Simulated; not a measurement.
**K2Hf: which structure is lowest**

2 trial structures of K2Hf are relaxed, then compared.

Program: an electronic-structure code. Level of theory: DFT PBE, scalar-relativistic, plane waves, PAW. These are calculated values, not measurements.

1 further run of the same task is left out (it didn't finish).

### Step 1. The structure to begin with

It takes space group Fm-3m (No. 225, cubic). Conventional cell: a = 7.137 Å, b = 7.137 Å, c = 7.137 Å, α = 90.00°, β = 90.00°, γ = 90.00°. Around K (site symmetry -43m) lie 4 Hf at 3.09 Å. Hf (site symmetry m-3m) is surrounded by 8 K at 3.09 Å.

As a file:

```xyz
3
Lattice="0.0000 3.5687 3.5687 3.5687 0.0000 3.5687 3.5687 3.5687 0.0000" Properties=species:S:1:pos:R:3 pbc="T T T"
K     1.7843    1.7843    1.7843
K     5.3530    5.3530    5.3530
Hf    0.0000    0.0000    0.0000
```

This is candidate A: fluorite type (Fm-3m, No. 225).

### Step 2. Probe: one point at the start (candidate A)

File input.yaml:

```yaml
crystal:
  lattice:
    - [0.0, 3.5686559418, 3.5686559418]
    - [3.5686559418, 0.0, 3.5686559418]
    - [3.5686559418, 3.5686559418, 0.0]
  atoms:
    - { symbol: K, position: [0.25, 0.25, 0.25] }
    - { symbol: K, position: [0.75, 0.75, 0.75] }
    - { symbol: Hf, position: [0.0, 0.0, 0.0] }
basis:
  ecutwfc: 420
kpoints:
  mp_grid: { grid: [4, 4, 4] }
hamiltonian:
  xc: pbe
scf:
  occupations: { method: gaussian, width: 0.1 }
  lower_state_search: "off"
output:
  forces: true
  stress: true
  eigenvalues: true
```

Command:

```console
dft run input.yaml --threads 1 --pin off --max-ram 2560MiB --backend cpu --events-out ev --progress --plain --runs-dir out
```

The program printed, shortened:

```text
[...]
SCF converged after 7 iterations
Free energy (F): -18789.483607 eV
[...]
E sigma→0 (E₀):  -18789.467842 eV
Entropy (-TS):   -0.031531 eV (-10.510 meV/atom)
Fermi energy:    9.088442 eV
[...]
--- Forces (eV/Å), atoms counted from 1 ---
  atom   1  K      0.00000000    -0.00000000    -0.00000000
  atom   2  K      0.00000000    -0.00000000     0.00000000
  atom   3  Hf    -0.00000000     0.00000000     0.00000000
[...]
--- Stress (GPa, compression-positive) ---
       12.308266       0.000000       0.000000
        0.000000      12.308266      -0.000000
        0.000000      -0.000000      12.308266
  P = ⅓ Tr σ = 12.3083 GPa (123.083 kbar)
--- Band table (eV; the first three rows and the last of 8) ---
  k-point 0: bands = ["-53.8837", "-22.5790", "-22.5790", "-22.5790", "-22.0902", "-21.9526", "-5.8488", "-5.8488", "-5.8488", "-5.4404", "-5.4404", "-5.4404", "-3.8928", "-3.8591", "-3.8591", "-3.8591", "-3.8264", "-3.8264", "-3.8264", "5.1087", "8.7865", "8.7865", "9.8080", "9.8080", [...]
[...]
```

Run time: 0.83 s. Hardware: 1 thread of Intel Xeon 6975P-C (Granite Rapids), shared host; peak memory 0.36 GiB.

From the probe: pressure 12.3 GPa, largest force 0.00 eV/Å, gap on this mesh none (metal). With stress or forces this large, a rough relaxation on a coarse mesh goes ahead of the careful one.

### Step 3. Rough relaxation on the coarse mesh (candidate A)

Changes to input.yaml since step 2:

```diff
@@ -22 +22,6 @@
   eigenvalues: true
+relax:
+  adjacent_minimum: "off"
+  f_tol: 0.04
+  max_steps: 70
+  cell: { stress_tol: 0.4 }
```

Command:

```console
dft run input.yaml --threads 1 --pin off --max-ram 2560MiB --backend cpu --events-out ev --progress --plain --runs-dir out
```

The program printed:

```text
Warning: RAYON_NUM_THREADS=1 ignored (pool sized by the plan → 1); use --threads N
Engine: dft, x86_64-unknown-linux-gnu
Pseudopotentials: kind: paw
Pseudopotential: K, paw, valence charge 9, recommended cutoff 420 eV (normal), K.paw
Pseudopotential: Hf, paw, valence charge 26, recommended cutoff 420 eV (normal), Hf.paw
Functional definition: PBE
  parameter kappa = 0.804
  parameter beta = 0.06672455060314922
  exchange = pbe_x(kappa = kappa, mu = beta*pi^2/3)
  correlation = pbe_c(beta = beta)
Crystal: 3 atoms, lattice volume = 90.896 Å³
Basis set: ecut = 420 eV, 1807 PW (Γ), exchange–correlation on 72×72×72 points (8 copies of the dense FFT grid, shifted against one another)
Bands: 27, of which v1, the nominal top of the filled ones, is band 22 counted from 1 (21 counted from 0)
Symmetry: 48 space group operations
Space group: Fm-3m (ITA 225), of the structure as read, at distance tolerance 4.5e-5 Å
k-points: 8 of 64
Non-local potential: K, projectors of the file, l = 0: 3, l = 1: 2, l = 2: 2
Non-local potential: Hf, projectors of the file, l = 0: 3, l = 1: 2, l = 2: 2, l = 3: 3
PAW form: soft (Blöchl's): semilocal exchange-correlation on the pseudo side does not see the compensation charge
PAW one-centre angular grid: K, 110 points (default); XC on 64 Gauss nodes
PAW one-centre angular grid: Hf, 590 points (default); XC on 64 Gauss nodes
Initial density: superposition of atomic densities (neutral atoms: chi_scale 0, normalization atom), corrected by the library's trained network
Initial wavefunctions: pseudopotential atomic-orbital guess
Functional: x = pbe(κ = 0.804, μ = 0.2195149727645171), c = pbe(β = 0.06672455060314922)
SCF iter   1: F=—  HF=-18789.482580 eV  |F-HF|=—  |Δ(HF+E_count)|=         —  Δρ=1.97e-3  dr2=4.26e-3  ethr=1.77e-3  ⟨swp⟩=5.2  Hψ=835  notcnv=0
preconditioner: auto → LDOS  [metal: Δε(μ)=0.110 eV  Ē_g=12.275 eV  σ=0.100 eV  W_gap=0.47  n_scr=14 (ndim 8)  ℏωp=22.0 eV  f_vac=0.014  D(μ)=6.27/eV (n_scr^D=64)  β→1.0]
SCF iter   2: F=—  HF=-18789.483503 eV  |F-HF|=—  |Δ(HF+E_count)|=   9.23e-4  Δρ=7.01e-4  dr2=4.49e-4  ethr=9.69e-6  ⟨swp⟩=2.0  Hψ=426  notcnv=0
preconditioner: auto → Kerker (q_TF=auto, 2.418 Å⁻¹)  [metal: Δε(μ)=0.112 eV  Ē_g=12.252 eV  σ=0.100 eV  W_gap=0.48  n_scr=14 (ndim 8)  ℏωp=22.0 eV  f_vac=0.000  D(μ)=6.24/eV (n_scr^D=64)  β→0.5]
SCF iter   3: F=—  HF=-18789.483582 eV  |F-HF|=—  |Δ(HF+E_count)|=   7.91e-5  Δρ=3.11e-4  dr2=9.41e-5  ethr=1.02e-6  ⟨swp⟩=2.0  Hψ=355  notcnv=0
SCF iter   4: F=—  HF=-18789.483611 eV  |F-HF|=—  |Δ(HF+E_count)|=   2.90e-5  Δρ=1.64e-4  dr2=4.05e-5  ethr=2.14e-7  ⟨swp⟩=2.1  Hψ=396  notcnv=0
SCF iter   5: F=—  HF=-18789.483606 eV  |F-HF|=—  |Δ(HF+E_count)|=   4.57e-6  Δρ=7.90e-5  dr2=1.03e-5  ethr=9.21e-8  ⟨swp⟩=2.0  Hψ=297  notcnv=0
SCF iter   6: F=—  HF=-18789.483607 eV  |F-HF|=—  |Δ(HF+E_count)|=   8.29e-7  Δρ=2.09e-5  dr2=9.85e-7  ethr=2.34e-8  ⟨swp⟩=2.0  Hψ=297  notcnv=0
SCF iter   7: F=-18789.483607 eV  HF=-18789.483607 eV  |F-HF|=3.20e-8  |Δ(HF+E_count)|=   7.75e-8  Δρ=5.44e-6  dr2=6.75e-8  ethr=2.27e-10  ⟨swp⟩=3.4  Hψ=832  notcnv=0
SCF 1 converged in 7 iterations: F = -18789.483607 eV  dr2 = 6.75e-8
relax step   1: F+E_penalty+E_count = -18789.48360711 eV  Δ(F+E_penalty+E_count) = +0.000e0 eV  max|allowed force component| = 1.176e-17 eV/Å  Δτ_max = 0.0000 Å  P = +12.308 GPa  Ω = 90.896 Å³  (7 SCF iters, dr2 threshold 1.00e-7 eV, accepted)
Crystal: 3 atoms, lattice volume = 104.936 Å³
Basis set: ecut = 420 eV, 2085 PW (Γ), exchange–correlation on 72×72×72 points (8 copies of the dense FFT grid, shifted against one another)
Initial density: handed on by an earlier stage of this run
Initial wavefunctions: those handed on with the density
iter 1 solved again at ethr=8.27e-5 eV; its pass at ethr=3.10e-3 eV (dr2=3.64e-2 eV) is discarded
SCF iter   1: F=—  HF=-18790.348459 eV  |F-HF|=—  |Δ(HF+E_count)|=         —  Δρ=6.19e-3  dr2=3.63e-2  ethr=8.27e-5  ⟨swp⟩=1.1  Hψ=1283  notcnv=0
preconditioner: auto → Kerker (q_TF=auto, 2.360 Å⁻¹)  [metal: Δε(μ)=0.051 eV  Ē_g=12.419 eV  σ=0.100 eV  W_gap=0.28  n_scr=14 (ndim 8)  ℏωp=20.5 eV  f_vac=0.001  D(μ)=11.89/eV (n_scr^D=168)]
SCF iter   2: F=—  HF=-18790.346209 eV  |F-HF|=—  |Δ(HF+E_count)|=   2.25e-3  Δρ=3.93e-3  dr2=1.60e-2  ethr=8.26e-5  ⟨swp⟩=1.0  Hψ=216  notcnv=0
SCF iter   3: F=—  HF=-18790.345472 eV  |F-HF|=—  |Δ(HF+E_count)|=   7.36e-4  Δρ=8.45e-4  dr2=1.30e-3  ethr=3.63e-5  ⟨swp⟩=2.8  Hψ=347  notcnv=0
SCF iter   4: F=—  HF=-18790.345532 eV  |F-HF|=—  |Δ(HF+E_count)|=   5.92e-5  Δρ=5.34e-4  dr2=4.59e-4  ethr=2.96e-6  ⟨swp⟩=2.0  Hψ=396  notcnv=0
SCF iter   5: F=—  HF=-18790.345182 eV  |F-HF|=—  |Δ(HF+E_count)|=   3.49e-4  Δρ=2.44e-4  dr2=1.01e-4  ethr=1.04e-6  ⟨swp⟩=2.0  Hψ=396  notcnv=0
SCF iter   6: F=—  HF=-18790.345185 eV  |F-HF|=—  |Δ(HF+E_count)|=   2.52e-6  Δρ=7.31e-5  dr2=1.24e-5  ethr=2.29e-7  ⟨swp⟩=2.2  Hψ=275  notcnv=0
SCF iter   7: F=—  HF=-18790.345186 eV  |F-HF|=—  |Δ(HF+E_count)|=   7.72e-7  Δρ=3.39e-5  dr2=1.87e-6  ethr=2.83e-8  ⟨swp⟩=2.2  Hψ=357  notcnv=0
SCF iter   8: F=-18790.345187 eV  HF=-18790.345187 eV  |F-HF|=6.90e-8  |Δ(HF+E_count)|=   1.01e-6  Δρ=7.56e-6  dr2=5.37e-8  ethr=6.82e-10  ⟨swp⟩=3.4  Hψ=935  notcnv=0
SCF 2 converged in 8 iterations: F = -18790.345187 eV  dr2 = 5.37e-8
relax step   2: F+E_penalty+E_count = -18790.34518675 eV  Δ(F+E_penalty+E_count) = -8.616e-1 eV  max|allowed force component| = 4.481e-18 eV/Å  Δτ_max = 0.0000 Å  P = +7.811 GPa  Ω = 104.936 Å³  energy of the carried Pulay correction = -8.423e-4 eV  (8 SCF iters, dr2 threshold 3.00e-7 eV, accepted)
Crystal: 3 atoms, lattice volume = 120.256 Å³
Basis set: ecut = 420 eV, 2397 PW (Γ), exchange–correlation on 72×72×72 points (8 copies of the dense FFT grid, shifted against one another)
iter 1 solved again at ethr=5.54e-5 eV; its pass at ethr=3.10e-3 eV (dr2=2.44e-2 eV) is discarded
SCF iter   1: F=—  HF=-18790.934212 eV  |F-HF|=—  |Δ(HF+E_count)|=         —  Δρ=4.96e-3  dr2=2.33e-2  ethr=5.54e-5  ⟨swp⟩=2.0  Hψ=1198  notcnv=0
preconditioner: auto → LDOS  [metal: Δε(μ)=0.027 eV  Ē_g=12.184 eV  σ=0.100 eV  W_gap=0.15  n_scr=26 (ndim 8)  ℏωp=19.2 eV  f_vac=0.012  D(μ)=11.28/eV (n_scr^D=136)  β→1.0]
SCF iter   2: F=—  HF=-18790.933901 eV  |F-HF|=—  |Δ(HF+E_count)|=   3.11e-4  Δρ=1.77e-3  dr2=7.49e-3  ethr=5.29e-5  ⟨swp⟩=2.5  Hψ=357  notcnv=0
SCF iter   3: F=—  HF=-18790.934446 eV  |F-HF|=—  |Δ(HF+E_count)|=   5.46e-4  Δρ=1.14e-3  dr2=3.17e-3  ethr=1.70e-5  ⟨swp⟩=2.8  Hψ=392  notcnv=0
SCF iter   4: F=—  HF=-18790.934478 eV  |F-HF|=—  |Δ(HF+E_count)|=   3.14e-5  Δρ=8.20e-4  dr2=2.13e-3  ethr=7.21e-6  ⟨swp⟩=2.8  Hψ=455  notcnv=0
SCF iter   5: F=—  HF=-18790.934191 eV  |F-HF|=—  |Δ(HF+E_count)|=   2.87e-4  Δρ=3.86e-4  dr2=2.84e-4  ethr=4.85e-6  ⟨swp⟩=2.0  Hψ=367  notcnv=0
SCF iter   6: F=—  HF=-18790.934144 eV  |F-HF|=—  |Δ(HF+E_count)|=   4.63e-5  Δρ=1.60e-4  dr2=7.32e-5  ethr=6.45e-7  ⟨swp⟩=2.2  Hψ=413  notcnv=0
SCF iter   7: F=—  HF=-18790.934152 eV  |F-HF|=—  |Δ(HF+E_count)|=   7.48e-6  Δρ=3.40e-5  dr2=1.85e-6  ethr=1.66e-7  ⟨swp⟩=2.0  Hψ=300  notcnv=0
SCF iter   8: F=-18790.934154 eV  HF=-18790.934153 eV  |F-HF|=2.87e-8  |Δ(HF+E_count)|=   1.60e-6  Δρ=5.18e-6  dr2=4.10e-8  ethr=6.82e-10  ⟨swp⟩=3.8  Hψ=1090  notcnv=0
SCF 3 converged in 8 iterations: F = -18790.934154 eV  dr2 = 4.10e-8
relax step   3: F+E_penalty+E_count = -18790.93415351 eV  Δ(F+E_penalty+E_count) = -5.890e-1 eV  max|allowed force component| = 7.035e-18 eV/Å  Δτ_max = 0.0000 Å  P = +4.668 GPa  Ω = 120.256 Å³  energy of the carried Pulay correction = -1.635e-3 eV  (8 SCF iters, dr2 threshold 3.00e-7 eV, accepted)
[... 12 lines left out ...]
relax step   4: F+E_penalty+E_count = -18791.27455631 eV  Δ(F+E_penalty+E_count) = -3.404e-1 eV  max|allowed force component| = 1.523e-17 eV/Å  Δτ_max = 0.0000 Å  P = +1.957 GPa  Ω = 136.999 Å³  energy of the carried Pulay correction = -2.381e-3 eV  (7 SCF iters, dr2 threshold 3.00e-7 eV, accepted)
[... 13 lines left out ...]
relax step   5: F+E_penalty+E_count = -18791.35556919 eV  Δ(F+E_penalty+E_count) = -8.101e-2 eV  max|allowed force component| = 3.123e-17 eV/Å  Δτ_max = 0.0000 Å  P = -0.237 GPa  Ω = 152.263 Å³  energy of the carried Pulay correction = -2.976e-3 eV  (8 SCF iters, dr2 threshold 3.00e-7 eV, accepted)
[... 14 lines left out ...]
relax step   6: F+E_penalty+E_count = -18791.47518798 eV  Δ(F+E_penalty+E_count) = -1.196e-1 eV  max|allowed force component| = 3.238e-17 eV/Å  Δτ_max = 0.0000 Å  P = +1.173 GPa  Ω = 152.263 Å³  stress off target by 1.17e0 GPa  SCF on the basis re-selected at this cell (its energy is not comparable with the rows above)  (9 SCF iters)
[... 14 lines left out ...]
relax step   7: F+E_penalty+E_count = -18791.52574265 eV  Δ(F+E_penalty+E_count) = -5.055e-2 eV  max|allowed force component| = 4.086e-17 eV/Å  Δτ_max = 0.0000 Å  P = +0.629 GPa  Ω = 161.435 Å³  energy of the carried Pulay correction = -3.664e-4 eV  (8 SCF iters, dr2 threshold 3.00e-7 eV, accepted)
[... 13 lines left out ...]
relax step   8: F+E_penalty+E_count = -18791.55164347 eV  Δ(F+E_penalty+E_count) = -2.590e-2 eV  max|allowed force component| = 3.701e-17 eV/Å  Δτ_max = 0.0000 Å  P = +0.005 GPa  Ω = 175.743 Å³  energy of the carried Pulay correction = -1.070e-3 eV  (8 SCF iters, dr2 threshold 3.00e-7 eV, accepted)
iter 1 solved again at ethr=1.26e-7 eV; its pass at ethr=3.10e-3 eV (dr2=5.52e-5 eV) is discarded
SCF iter   1: F=—  HF=-18791.552234 eV  |F-HF|=—  |Δ(HF+E_count)|=         —  Δρ=9.85e-5  dr2=2.41e-6  ethr=1.26e-7  ⟨swp⟩=3.1  Hψ=1375  notcnv=0
preconditioner: auto → LDOS  [metal: Δε(μ)=0.056 eV  Ē_g=12.131 eV  σ=0.100 eV  W_gap=0.31  n_scr=26 (ndim 8)  ℏωp=15.8 eV  f_vac=0.101  D(μ)=11.97/eV (n_scr^D=136)  β→1.0]
SCF iter   2: F=—  HF=-18791.552317 eV  |F-HF|=—  |Δ(HF+E_count)|=   8.30e-5  Δρ=3.20e-5  dr2=1.39e-6  ethr=5.48e-9  ⟨swp⟩=3.0  Hψ=439  notcnv=0
SCF iter   3: F=—  HF=-18791.552315 eV  |F-HF|=—  |Δ(HF+E_count)|=   2.39e-6  Δρ=1.09e-5  dr2=4.23e-7  ethr=3.15e-9  ⟨swp⟩=2.9  Hψ=457  notcnv=0
SCF iter   4: F=—  HF=-18791.552315 eV  |F-HF|=—  |Δ(HF+E_count)|=   1.49e-7  Δρ=2.78e-6  dr2=4.39e-8  ethr=9.62e-10  ⟨swp⟩=2.0  Hψ=383  notcnv=0
SCF iter   5: F=—  HF=-18791.552315 eV  |F-HF|=—  |Δ(HF+E_count)|=   8.59e-9  Δρ=1.11e-6  dr2=7.71e-9  ethr=9.97e-11  ⟨swp⟩=2.0  Hψ=292  notcnv=0
SCF iter   6: F=-18791.552315 eV  HF=-18791.552315 eV  |F-HF|=6.15e-10  |Δ(HF+E_count)|=   1.01e-9  Δρ=3.87e-7  dr2=1.01e-9  ethr=4.36e-12  ⟨swp⟩=4.0  Hψ=690  notcnv=0
SCF 9 converged in 6 iterations: F = -18791.552315 eV  dr2 = 1.01e-9
relax step   9: F+E_penalty+E_count = -18791.55231485 eV  Δ(F+E_penalty+E_count) = -6.714e-4 eV  max|allowed force component| = 2.506e-17 eV/Å  Δτ_max = 0.0000 Å  P = +0.001 GPa  Ω = 175.743 Å³  stress off target by 9.11e-4 GPa  SCF on the basis re-selected at this cell (its energy is not comparable with the rows above)  (6 SCF iters)
basis re-selected at this cell: Δ(F+E_penalty+E_count) = -6.714e-4 eV, ΔP = -0.004 GPa vs the last step (what re-selecting the basis moved, of the pressure what is left beyond the Pulay correction that the steps carried, after the strain that the cell walked since its last selection, with what the two solves' SCF thresholds leave and, on support functions, any second-order correction that the steps lacked; it is no measure of the basis error at this ecutwfc). This SCF's stress stands 9.11e-4 GPa from its target on what of the cell is left free (relax.cell.stress_tol is 4.00e-1 GPa) and its largest allowed force component is 2.51e-17 eV/Å (relax.f_tol is 4.00e-2 eV/Å): within both
SCF converged after 6 iterations
Free energy (F): -18791.552315 eV
Harris-Foulkes:  -18791.552315 eV  (|F-HF|=6.15e-10)
Internal energy: -18791.492489 eV  (E = F + TS)
E sigma→0 (E₀):  -18791.522402 eV
Entropy (-TS):   -0.059826 eV (-19.942 meV/atom)
Fermi energy:    3.448809 eV
--- Per-component energies (eV) ---
  E_band       = -668.343104
  E_kinetic    = 926.300056
  E_local      = -10011.277579  (includes V_loc(G=0)·N_el)
  E_nonlocal   = -1218.652230
  E_hartree    = 4428.911730
  E_xc         = -563.953942
  E_vxc        = -587.106348  (∫ρ·V_xc dr)
  E_paw        = -8490.987374  (= ΣΔE_a)
  E_vpaw       = 1364.566667  (= ΣTr[D̂ρ^β])
  E_aug_tail   = -0.000008  (compensation charges beyond the density's cutoff)
  E_ewald      = -3861.833142
  E_smearing   = -0.059826  (= −TS)
  E_closure    = -0.000000  (closes the sum)
  Σ components = -18791.552315   (vs F -18791.552315, Δ=0.00e0)
--- Forces (eV/Å), atoms counted from 1 ---
  atom   1  K      0.00000000     0.00000000     0.00000000
  atom   2  K     -0.00000000    -0.00000000    -0.00000000
  atom   3  Hf     0.00000000     0.00000000     0.00000000
  max |Σ_I F_I| component: 1.85e-17 eV/Å
--- Stress (GPa, compression-positive) ---
        0.000911       0.000000       0.000000
        0.000000       0.000911       0.000000
        0.000000       0.000000       0.000911
  P = ⅓ Tr σ = 0.0009 GPa (0.009 kbar)
--- Band table (eV; the first three rows and the last of 8) ---
  k-point 0: bands = ["-60.3165", "-28.9038", "-28.9038", "-28.9038", "-27.7034", "-27.6947", "-11.2326", "-11.2326", "-11.2326", "-11.1789", "-11.1789", "-11.1789", "-10.2820", "-10.2820", "-10.2820", "-10.2745", "-10.2745", "-10.2745", "-10.2651", "0.1298", "3.5975", "3.5975", "3.5975", "3.6544", "3.6544", "5.1040", "5.1040"]
  k-point 1: bands = ["-60.3165", "-28.9040", "-28.9038", "-28.9038", "-27.7019", "-27.6959", "-11.2257", "-11.2249", "-11.2249", "-11.1893", "-11.1870", "-11.1870", "-10.2821", "-10.2820", "-10.2820", "-10.2745", "-10.2745", "-10.2745", "-10.2649", "0.4446", "3.4776", "3.5894", "3.5894", "3.7123", "3.7123", "3.9608", "5.1505"]
  k-point 2: bands = ["-60.3165", "-28.9042", "-28.9038", "-28.9038", "-27.6990", "-27.6986", "-11.2109", "-11.2075", "-11.2063", "-11.2063", "-11.2060", "-11.2060", "-10.2823", "-10.2821", "-10.2821", "-10.2745", "-10.2745", "-10.2745", "-10.2647", "0.8992", "2.9723", "3.5004", "3.5597", "3.5597", "3.8100", "3.8100", "5.1567"]
  k-point 7: bands = ["-60.3165", "-28.9041", "-28.9041", "-28.9039", "-27.6987", "-27.6987", "-11.2475", "-11.2437", "-11.2066", "-11.2066", "-11.1706", "-11.1698", "-10.2822", "-10.2822", "-10.2822", "-10.2745", "-10.2745", "-10.2745", "-10.2645", "1.2190", "3.1615", "3.1615", "3.2732", "3.8116", "3.8210", "4.1849", "4.1849"]
--- Relaxed structure (7 steps of the walk, 7 accepted, 2 SCFs on fresh bases) ---
  F+E_penalty+E_count = -18791.55231485 eV   max|allowed force component| = 2.506e-17 eV/Å   (the final SCF, on the basis selected at the relaxed cell)
  cell:  # Å, volume = 175.7433 Å³
    - [2.3566095847849632e-33, 4.445796655988975, 4.445796655988974]
    - [4.445796655988975, 1.0445512471728437e-33, 4.445796655988974]
    - [4.445796655988975, 4.445796655988975, 3.286514961217656e-33]
  atoms:
    - { symbol: K, position: [0.25, 0.25, 0.2500000000000001] }
    - { symbol: K, position: [0.7500000000000001, 0.7500000000000001, 0.7500000000000001] }
    - { symbol: Hf, position: [1.1976478094011304e-34, -1.1751611695218991e-34, -1.2156839684709312e-35] }
```

Wall time 10 s (1 thread of Intel Xeon 6975P-C (Granite Rapids), shared host); peak memory 0.45 GiB.

The steps of the relaxation:

```
step  energy from step 1 (eV/cell)  largest force component (eV/Å)  pressure (GPa)  volume (Å³)
   1                        0.0000                          0.0000           12.31        90.90
   2                       -0.8616                          0.0000            7.81       104.94
   3                       -1.4505                          0.0000            4.67       120.26
   4                       -1.7909                          0.0000            1.96       137.00
   5                       -1.8720                          0.0000           -0.24       152.26
   6                       -1.9916                          0.0000            1.17       152.26
   7                       -2.0421                          0.0000            0.63       161.43
   8                       -2.0680                          0.0000            0.00       175.74
   9                       -2.0687                          0.0000            0.00       175.74
```

Step 1 is the start. Steps 6, 9 each repeat the geometry before them on a plane-wave basis chosen anew, so the energy can jump there without any move.

Lengths and angles in the start's conventional setting:

|  | before | after | change |
| --- | --- | --- | --- |
| a (Å) | 7.137 | 8.892 | +24.6 % |
| b (Å) | 7.137 | 8.892 | +24.6 % |
| c (Å) | 7.137 | 8.892 | +24.6 % |
| volume (Å³/atom) | 30.30 | 58.58 | +93.3 % |
| shortest distance (Å) | 3.091 | 3.850 | +24.6 % |
| space group (0.01 Å) | Fm-3m | Fm-3m | same |

The run keeps the 48 symmetry operations of the start, so it could not have lowered the symmetry.

### Step 4. Full relaxation (candidate A)

File input.yaml:

```yaml
crystal:
  lattice:
    - [0.0, 4.445796656, 4.445796656]
    - [4.445796656, 0.0, 4.445796656]
    - [4.445796656, 4.445796656, 0.0]
  atoms:
    - { symbol: K, position: [0.25, 0.25, 0.25] }
    - { symbol: K, position: [0.75, 0.75, 0.75] }
    - { symbol: Hf, position: [0.0, 0.0, 0.0] }
basis:
  ecutwfc: 420
kpoints:
  mp_grid: { grid: [10, 10, 10] }
hamiltonian:
  xc: pbe
scf:
  occupations: { method: gaussian, width: 0.1 }
output:
  forces: true
  stress: true
  eigenvalues: true
relax:
  adjacent_minimum: "off"
  f_tol: 0.01
  max_steps: 80
  cell: { stress_tol: 0.05 }
```

Command:

```console
dft run input.yaml --threads 1 --pin off --max-ram 2560MiB --backend cpu --events-out ev --progress --plain --runs-dir out
```

The program printed, shortened:

```text
Warning: RAYON_NUM_THREADS=1 ignored (pool sized by the plan → 1); use --threads N
[...]
[... 4 set-up lines as earlier in the session ...]
[...]
Crystal: 3 atoms, lattice volume = 175.743 Å³
[...]
[... band rows left out ...]
[...]
--- Relaxed structure (1 steps of the walk, 1 accepted, 1 SCFs on fresh bases) ---
  F+E_penalty+E_count = -18791.55095912 eV   max|allowed force component| = 5.397e-18 eV/Å   (the final SCF, on the basis selected at the relaxed cell)
  cell:  # Å, volume = 175.7433 Å³
    - [0.0, 4.445796656, 4.445796656]
    - [4.445796656, 0.0, 4.445796656]
    - [4.445796656, 4.445796656, 0.0]
  atoms:
    - { symbol: K, position: [0.25, 0.25, 0.25] }
    - { symbol: K, position: [0.75, 0.75, 0.75] }
    - { symbol: Hf, position: [0.0, 0.0, 0.0] }
```

It took 12 s on 1 thread of Intel Xeon 6975P-C (Granite Rapids), shared host; peak memory 0.56 GiB.

The steps of the relaxation:

| step | E - E(step 1) (eV/cell) | largest force component (eV/Å) | pressure (GPa) | volume (Å³) |
| --- | --- | --- | --- | --- |
| 1 | 0.0000 | 0.0000 | -0.02 | 175.74 |
| 2 | 0.0000 | 0.0000 | -0.02 | 175.74 |

Step 1 is the start. Step 2 repeats the geometry before it on a plane-wave basis chosen anew for that cell, so its energy need not be comparable with the rows above.

Lengths and angles in the start's conventional setting:

|  | before | after | change |
| --- | --- | --- | --- |
| a (Å) | 8.892 | 8.892 | 0.0 % |
| b (Å) | 8.892 | 8.892 | 0.0 % |
| c (Å) | 8.892 | 8.892 | 0.0 % |
| volume (Å³/atom) | 58.58 | 58.58 | 0.0 % |
| shortest distance (Å) | 3.850 | 3.850 | 0.0 % |
| space group (0.01 Å) | Fm-3m | Fm-3m | same |

Forces and stress were held to the start's 48 operations: a distortion of lower symmetry was not tested.

(Part 1 of 4 ends here.)
